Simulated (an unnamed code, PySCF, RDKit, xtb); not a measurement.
# CrN2H4O2: which of the isomers drawn lies lowest?, part 2 of 2

Which of a sample of isomers of CrN2H4O2 is the most stable in the gas at 298.15 K, and what are its properties? The sample is small against all isomers, and the most stable one of this formula need not be in it. One structure proposed beforehand is put among the starts (marked given), to see whether the search confirms or beats it.

xtb, the unnamed code and PySCF; isolated molecules. Earlier steps stand in the parts before.

### Step 13. Density, orbitals and dipole (PBE0/def2-TZVPD)

File input.yaml:

```yaml
crystal:
  periodic: [false, false, false]
  atoms:
    - {symbol: Cr, position_ang: [0.433848, -0.005575, -0.424203]}
    - {symbol: N, position_ang: [-1.098695, 0.892718, -0.575585]}
    - {symbol: "N", position_ang: [0.539050, -0.885534, 1.122774]}
    - {symbol: O, position_ang: [0.469702, -1.051219, -1.553681]}
    - {symbol: O, position_ang: [1.577472, 1.024927, -0.447959]}
    - {symbol: H, position_ang: [-1.201109, 1.860901, -0.291680]}
    - {symbol: H, position_ang: [-1.925484, 0.503160, -1.015050]}
    - {symbol: H, position_ang: [0.964956, -0.490819, 1.954200]}
    - {symbol: H, position_ang: [0.240250, -1.848569, 1.231175]}
basis:
  gaussian:
    orbitals: def2-TZVPD
total_charge: 0
hamiltonian:
  xc: {name: PBE0}
output:
  forces: true
  orbitals: {seedname: orbitals}
```

Launch:

```bash
$ dft run input.yaml --threads 2 --pin off --max-ram 5220MiB --events-out events.jsonl --progress --plain --runs-dir runs
```

Log, cut to the lines that bear on the results:

```text
Warning: RAYON_NUM_THREADS=2 ignored (pool sized by the plan → 2); use --threads N
Functional definition: PBE0
  name "PBE0"
[...]
1426 factors; their error is unknown
[...]
mean field -35551.12727738 eV, -1306.4798300242 hartree, gradient 3.6e-5 eV, S^2 0.000000; 0 other end points of the search recorded, 0 dependent functions left out
[...]
reference -35551.12733182 eV, -1306.4798320248 hartree; 29, 29 occupied and 209, 209 virtual orbitals, 1426 factors
[...]
Atom 4 at     1.577472     1.024927    -0.447959 Å, force     0.606955     0.556834    -0.002237 eV/Å
Atom 5 at    -1.201109     1.860901    -0.291680 Å, force    -0.006937    -0.274458    -0.103134 eV/Å
Atom 6 at    -1.925484     0.503160    -1.015050 Å, force     0.219617     0.150251     0.123155 eV/Å
Atom 7 at     0.964956    -0.490819     1.954200 Å, force    -0.120166    -0.151547    -0.220389 eV/Å
Atom 8 at     0.240250    -1.848569     1.231175 Å, force     0.106540     0.273177     0.005749 eV/Å
Dipole moment:    -0.517879     0.006650     0.506362 e Å
```

It took 13 s on 2 threads of Intel Xeon Platinum 8259CL at 2.50GHz (Skylake/Cascade Lake), shared host; peak memory 0.73 GiB.

### Step 14. Frequencies after a tight-binding relaxation (GFN2-xTB)

File start.xyz:

```xyz
9
c700a
Cr     0.433848    -0.005575    -0.424203
N     -1.098695     0.892718    -0.575585
N      0.539050    -0.885534     1.122774
O      0.469702    -1.051219    -1.553681
O      1.577472     1.024927    -0.447959
H     -1.201109     1.860901    -0.291680
H     -1.925484     0.503160    -1.015050
H      0.964956    -0.490819     1.954200
H      0.240250    -1.848569     1.231175
```

Launch:

```bash
$ xtb start.xyz --gfn 2 --ohess tight
```

Log, cut to the lines that bear on the results:

```text
[...]
         ::                     SUMMARY                     ::
         :::::::::::::::::::::::::::::::::::::::::::::::::::::
         :: total energy             -18.017287698553 Eh    ::
         :: gradient norm              0.000055187126 Eh/a0 ::
         :: HOMO-LUMO gap              2.870829376039 eV    ::
         ::.................................................::
         :: SCC energy               -18.163367952463 Eh    ::
         :: -> isotropic ES            0.103270052890 Eh    ::
         :: -> anisotropic ES          0.006673591260 Eh    ::
         :: -> anisotropic XC          0.002112723574 Eh    ::
         :: -> dispersion             -0.004704836206 Eh    ::
         :: repulsion energy           0.146080253909 Eh    ::
         :: add. restraining           0.000000000000 Eh    ::
         :: total charge               0.000000000000 e     ::
         :::::::::::::::::::::::::::::::::::::::::::::::::::::
[...]
          | TOTAL ENERGY              -18.017287698607 Eh   |
          | TOTAL ENTHALPY            -17.954770806498 Eh   |
          | TOTAL FREE ENERGY         -17.992461525654 Eh   |
          | GRADIENT NORM               0.000055396076 Eh/α |
[...]
```

### Step 15. Electronic excitations (TD-CAM-B3LYP/def2-SVPD)

An in-house driver calls PySCF's response routines at TD-CAM-B3LYP/def2-SVPD; it has no typed input.

Log:

```text
coarse grid: 37944 points
cycle   1  E = -1306.2316500151  dE =  2.517e-01  |g| = 1.094e+00  |ddm| = 4.373e+00
cycle   2  E = -1303.5014824511  dE =  2.730e+00  |g| = 4.539e+00  |ddm| = 2.745e+00
cycle   3  E = -1306.3919201453  dE = -2.890e+00  |g| = 6.747e-01  |ddm| = 2.115e+00
cycle   4  E = -1306.4675917350  dE = -7.567e-02  |g| = 3.415e-01  |ddm| = 6.581e-01
cycle   5  E = -1306.4850781350  dE = -1.749e-02  |g| = 9.291e-02  |ddm| = 2.242e-01
cycle   6  E = -1306.4868174512  dE = -1.739e-03  |g| = 1.106e-02  |ddm| = 7.139e-02
cycle   7  E = -1306.4868832758  dE = -6.582e-05  |g| = 4.101e-03  |ddm| = 2.523e-02
cycle   8  E = -1306.4868919294  dE = -8.654e-06  |g| = 1.442e-03  |ddm| = 8.021e-03
final grid: 79144 points
cycle   9  E = -1306.4867887346  dE = -2.293e-07  |g| = 3.399e-03  |ddm| = 3.914e-03
cycle  10  E = -1306.4867592344  dE =  2.950e-05  |g| = 1.450e-02  |ddm| = 8.197e-03
cycle  11  E = -1306.4867908813  dE = -3.165e-05  |g| = 2.956e-04  |ddm| = 6.589e-03
cycle  12  E = -1306.4867909539  dE = -7.260e-08  |g| = 2.959e-04  |ddm| = 6.828e-04
cycle  13  E = -1306.4867909845  dE = -3.054e-08  |g| = 2.421e-04  |ddm| = 5.181e-04
cycle  14  E = -1306.4867910002  dE = -1.578e-08  |g| = 8.627e-05  |ddm| = 3.747e-04
cycle  15  E = -1306.4867910018  dE = -1.522e-09  |g| = 8.407e-06  |ddm| = 7.211e-05
cycle  16  E = -1306.4867910018  dE = -3.615e-11  |g| = 3.984e-06  |ddm| = 1.652e-05
converged SCF energy = -1306.4867910018

Static polarisability (au): isotropic 60.402, principal 54.243 56.046 70.917

Singlet excitations
state   eV       nm        f      main configurations
  1   2.9240    424.0   0.00117   H->L+1 0.98
  2   3.4088    363.7   0.06743   H->L 0.89
  3   3.7791    328.1   0.01221   H-2->L+1 0.93
  4   4.0491    306.2   0.00180   H->L+2 0.93
  5   4.2139    294.2   0.00000   H-1->L+1 0.97
  6   4.3989    281.9   0.00333   H-2->L 0.91
  7   4.6834    264.7   0.00000   H->L+3 0.96
  8   4.8797    254.1   0.02771   H-1->L 0.84

Triplet excitations (Tamm-Dancoff, eV): 2.2241 2.6272 3.3487
```

The roots found:

```
excited state  energy (eV)  strength
            1        2.924    0.0012
            2        3.409    0.0674
            3        3.779    0.0122
            4        4.049    0.0018
            5        4.214    0.0000
            6        4.399    0.0033
            7        4.683    0.0000
            8        4.880    0.0277
```

### Step 16. NMR shieldings (GIAO PBE0/pcSseg-1)

An in-house driver calls PySCF's response routines at GIAO PBE0/pcSseg-1; it has no typed input.

Log:

```text
coarse grid: 37944 points
cycle   1  E = -1305.9993294421  dE =  3.320e-01  |g| = 1.042e+00  |ddm| = 3.171e+00
cycle   2  E = -1302.9376569646  dE =  3.062e+00  |g| = 4.966e+00  |ddm| = 2.131e+00
cycle   3  E = -1306.0438560642  dE = -3.106e+00  |g| = 1.009e+00  |ddm| = 1.638e+00
cycle   4  E = -1306.1843119489  dE = -1.405e-01  |g| = 5.096e-01  |ddm| = 7.396e-01
cycle   5  E = -1306.2175807436  dE = -3.327e-02  |g| = 1.405e-01  |ddm| = 2.363e-01
cycle   6  E = -1306.2212647176  dE = -3.684e-03  |g| = 1.631e-02  |ddm| = 6.906e-02
cycle   7  E = -1306.2213118892  dE = -4.717e-05  |g| = 6.523e-03  |ddm| = 1.357e-02
cycle   8  E = -1306.2213179102  dE = -6.021e-06  |g| = 1.381e-03  |ddm| = 2.629e-03
final grid: 79144 points
cycle   9  E = -1306.2211942396  dE =  6.627e-06  |g| = 7.349e-03  |ddm| = 2.994e-03
cycle  10  E = -1306.2209698215  dE =  2.244e-04  |g| = 4.204e-02  |ddm| = 1.469e-02
cycle  11  E = -1306.2212010847  dE = -2.313e-04  |g| = 1.204e-03  |ddm| = 1.253e-02
cycle  12  E = -1306.2212013589  dE = -2.743e-07  |g| = 2.493e-04  |ddm| = 6.633e-04
cycle  13  E = -1306.2212013690  dE = -1.002e-08  |g| = 1.247e-04  |ddm| = 1.819e-04
cycle  14  E = -1306.2212013723  dE = -3.290e-09  |g| = 2.212e-05  |ddm| = 7.570e-05
cycle  15  E = -1306.2212013725  dE = -2.319e-10  |g| = 9.061e-06  |ddm| = 3.705e-05
converged SCF energy = -1306.2212013725

GIAO shielding tensors (ppm)
atom      isotropic    diamagn.    paramagn.     s11        s22        s33       span
  0 Cr   -2982.809    1809.888   -4792.697  -3027.654  -3024.768  -2896.005    131.649
  1 N       44.622     319.899    -275.278   -268.438    171.315    230.989    499.427
  2 N       44.619     319.899    -275.280   -268.443    171.313    230.987    499.430
  3 O    -1080.991     404.186   -1485.177  -1948.452   -846.195   -448.325   1500.127
  4 O    -1080.992     404.186   -1485.178  -1948.454   -846.201   -448.321   1500.133
  5 H       23.900      30.309      -6.409     17.934     25.653     28.113     10.179
  6 H       23.900      30.309      -6.409     17.934     25.652     28.113     10.179
  7 H       23.900      30.309      -6.409     17.934     25.652     28.113     10.179
  8 H       23.900      30.309      -6.409     17.934     25.653     28.113     10.179
```

Isotropic shieldings (absolute, not shifts):

```
atoms  shielding (ppm)
  Cr1          -2982.8
   N2             44.6
   N3             44.6
   O4          -1081.0
   O5          -1081.0
   H6            23.90
   H7            23.90
   H8            23.90
   H9            23.90
```

### Step 17. The cation at the same geometry (PBE0/def2-TZVPD)

Changes to input.yaml since step 13:

```diff
@@ -4,3 +4,3 @@
     - {symbol: Cr, position_ang: [0.433848, -0.005575, -0.424203]}
-    - {symbol: N, position_ang: [-1.098695, 0.892718, -0.575585]}
+    - {symbol: "N", position_ang: [-1.098695, 0.892718, -0.575585]}
     - {symbol: "N", position_ang: [0.539050, -0.885534, 1.122774]}
@@ -13,9 +13,5 @@
 basis:
-  gaussian:
-    orbitals: def2-TZVPD
-total_charge: 0
-hamiltonian:
-  xc: {name: PBE0}
-output:
-  forces: true
-  orbitals: {seedname: orbitals}
+  gaussian: {orbitals: def2-TZVPD}
+total_charge: 1
+magnetization: {spin_polarized: true, initial_magnetization: 1}
+hamiltonian: {xc: pbe0}
```

Launch:

```bash
$ dft run input.yaml --threads 2 --pin off --max-ram 5220MiB --events-out events.jsonl --progress --plain --runs-dir runs
```

Log, cut to the lines that bear on the results:

```text
Warning: RAYON_NUM_THREADS=2 ignored (pool sized by the plan → 2); use --threads N
[... 2 set-up lines as earlier in the session ...]
[...]
1426 factors; their error is unknown
[...]
mean field -35541.94073895 eV, -1306.1422309636 hartree, gradient 3.2e-5 eV, S^2 0.897919; 2 other end points of the search recorded, 0 dependent functions left out
reference -35541.94079132 eV, -1306.1422328883 hartree; 29, 28 occupied and 209, 210 virtual orbitals, 1426 factors
Total energy: -35541.94079132 eV, -1306.1422328883 hartree
```

It took 22 s on 2 threads of Intel Xeon Platinum 8259CL at 2.50GHz (Skylake/Cascade Lake), shared host; peak memory 0.89 GiB.

Difference from the parent: 9.19 eV.

### Step 18. The anion at the same geometry (PBE0/def2-TZVPD)

File input.yaml:

```yaml
crystal:
  periodic: [false, false, false]
  atoms:
    - {symbol: Cr, position_ang: [0.433848, -0.005575, -0.424203]}
    - {symbol: N, position_ang: [-1.098695, 0.892718, -0.575585]}
    - {symbol: N, position_ang: [0.539050, -0.885534, 1.122774]}
    - {symbol: O, position_ang: [0.469702, -1.051219, -1.553681]}
    - {symbol: O, position_ang: [1.577472, 1.024927, -0.447959]}
    - {symbol: H, position_ang: [-1.201109, 1.860901, -0.291680]}
    - {symbol: H, position_ang: [-1.925484, 0.503160, -1.015050]}
    - {symbol: H, position_ang: [0.964956, -0.490819, 1.954200]}
    - {symbol: H, position_ang: [0.240250, -1.848569, 1.231175]}
basis:
  gaussian:
    orbitals: def2-TZVPD
total_charge: -1
magnetization:
  spin_polarized: true
  initial_magnetization: 1
hamiltonian:
  xc: pbe0
scf:
  lower_state_search: off
```

Launch:

```bash
$ dft run input.yaml --threads 2 --pin off --max-ram 5220MiB --events-out events.jsonl --progress --plain --runs-dir runs
```

Log, cut to the lines that bear on the results:

```text
Warning: RAYON_NUM_THREADS=2 ignored (pool sized by the plan → 2); use --threads N
[... 2 set-up lines as earlier in the session ...]
[...]
1426 factors; their error is unknown
[...]
mean field -35552.27583722 eV, -1306.5220388196 hartree, gradient 1.3e-6 eV, S^2 0.761871; 0 other end points of the search recorded, 0 dependent functions left out
reference -35552.27590285 eV, -1306.5220412318 hartree; 30, 29 occupied and 208, 209 virtual orbitals, 1426 factors
Total energy: -35552.27590285 eV, -1306.5220412318 hartree
Checks for a lower state left out: stability, starts, cluster_reference, orbital_swaps, neighbouring_geometries, increment
```

It took 77 s on 2 threads of Intel Xeon Platinum 8259CL at 2.50GHz (Skylake/Cascade Lake), shared host; peak memory 1.2 GiB.

Parent less the species with the added electron: 1.15 eV.

### Step 19. The triplet at the same geometry (PBE0/def2-TZVPD)

File input.yaml:

```yaml
crystal:
  periodic: [false, false, false]
  atoms:
    - symbol: Cr
      position_ang: [0.433848, -0.005575, -0.424203]
    - symbol: N
      position_ang: [-1.098695, 0.892718, -0.575585]
    - symbol: "N"
      position_ang: [0.539050, -0.885534, 1.122774]
    - symbol: O
      position_ang: [0.469702, -1.051219, -1.553681]
    - symbol: O
      position_ang: [1.577472, 1.024927, -0.447959]
    - symbol: H
      position_ang: [-1.201109, 1.860901, -0.291680]
    - symbol: H
      position_ang: [-1.925484, 0.503160, -1.015050]
    - symbol: H
      position_ang: [0.964956, -0.490819, 1.954200]
    - symbol: H
      position_ang: [0.240250, -1.848569, 1.231175]
basis:
  gaussian: {orbitals: def2-TZVPD}
magnetization: {spin_polarized: true, initial_magnetization: 2}
hamiltonian: {xc: pbe0}
```

Launch:

```bash
$ dft run input.yaml --threads 2 --pin off --max-ram 5220MiB --events-out events.jsonl --progress --plain --runs-dir runs
```

Log, cut to the lines that bear on the results:

```text
Warning: RAYON_NUM_THREADS=2 ignored (pool sized by the plan → 2); use --threads N
[... 2 set-up lines as earlier in the session ...]
[...]
1426 factors; their error is unknown
[...]
mean field -35549.09479567 eV, -1306.4051376990 hartree, gradient 2.5e-6 eV, S^2 2.017114; 4 other end points of the search recorded, 0 dependent functions left out
reference -35549.09484834 eV, -1306.4051396345 hartree; 30, 28 occupied and 208, 210 virtual orbitals, 1426 factors
Total energy: -35549.09484834 eV, -1306.4051396345 hartree
```

Run time: 54 s. Hardware: 2 threads of Intel Xeon Platinum 8259CL at 2.50GHz (Skylake/Cascade Lake), shared host; peak memory 1.3 GiB.

It lies 2.03 eV above the singlet.

### Step 20. Results

What follows sums up all 2 parts.

| quantity | value |
| --- | --- |
| lowest structure found | [NH2][Cr]([NH2])([O])[O] ‡, singlet, C2v |
| next finalist | [NH2][Cr]([NH2])([O])[O] ‡, triplet, 23.3 kcal/mol higher in G |
| share at equilibrium, among the finalists | 100.0 % |
| funnel | 7 starts, 2 minima at GFN2-xTB, 3 screening runs, 2 relaxed, 2 ranked |
| harmonic wavenumbers, lowest and highest (PBE0-D4/def2-SVP) | 143 and 3729 cm⁻¹ |
| rotational constants, same geometry | 0.1493, 0.1273, 0.1263 cm⁻¹ |
| dipole moment (PBE0/def2-TZVPD) | 3.48 D |
| HOMO energy (PBE0/def2-TZVPD) | -7.34 eV |
| LUMO energy (PBE0/def2-TZVPD) | -2.75 eV |
| HOMO–LUMO gap (PBE0/def2-TZVPD) | 4.59 eV |
| lowest excitation (TD-CAM-B3LYP/def2-SVPD) | 2.92 eV (f = 0.001) |
| strongest of the states computed, same level | 3.41 eV (f = 0.067) |
| lowest triplet excitation, same level, Tamm-Dancoff | 2.22 eV |
| vertical ionisation energy | 9.19 eV |
| vertical electron affinity | 1.15 eV |
| vertical triplet less singlet | +2.03 eV |

**Reading.** `[NH2][Cr]([NH2])([O])[O]` ‡ comes out lowest. The margin of 23.3 kcal/mol over the next finalist is beyond the usual error of the last level; it says nothing of structures that weren't ranked. r2SCAN-D4/def2-SVP and MP2/def2-SVP already put its bonding pattern lowest among the structures in one piece; HF/def2-SVP favours the triplet [NH2][Cr]([NH2])([O])[O] ‡. A large T1 diagnostic among the finalists warns that one reference determinant may not suffice. It concerns: the winner; the finalist [NH2][Cr]([NH2])([O])[O] ‡ (triplet). The structure proposed beforehand is the winner. The search is not exhaustive (a finite list of starts, one conformer a finalist), so a lower isomer can't be ruled out. Only 1 drawn pattern was tried, so whole families of isomers are missing, and the result ranks this sample alone.

‡ marks the bonded skeleton alone, with all bonds drawn single: no Lewis structure was assigned that passes a check against the bond lengths.
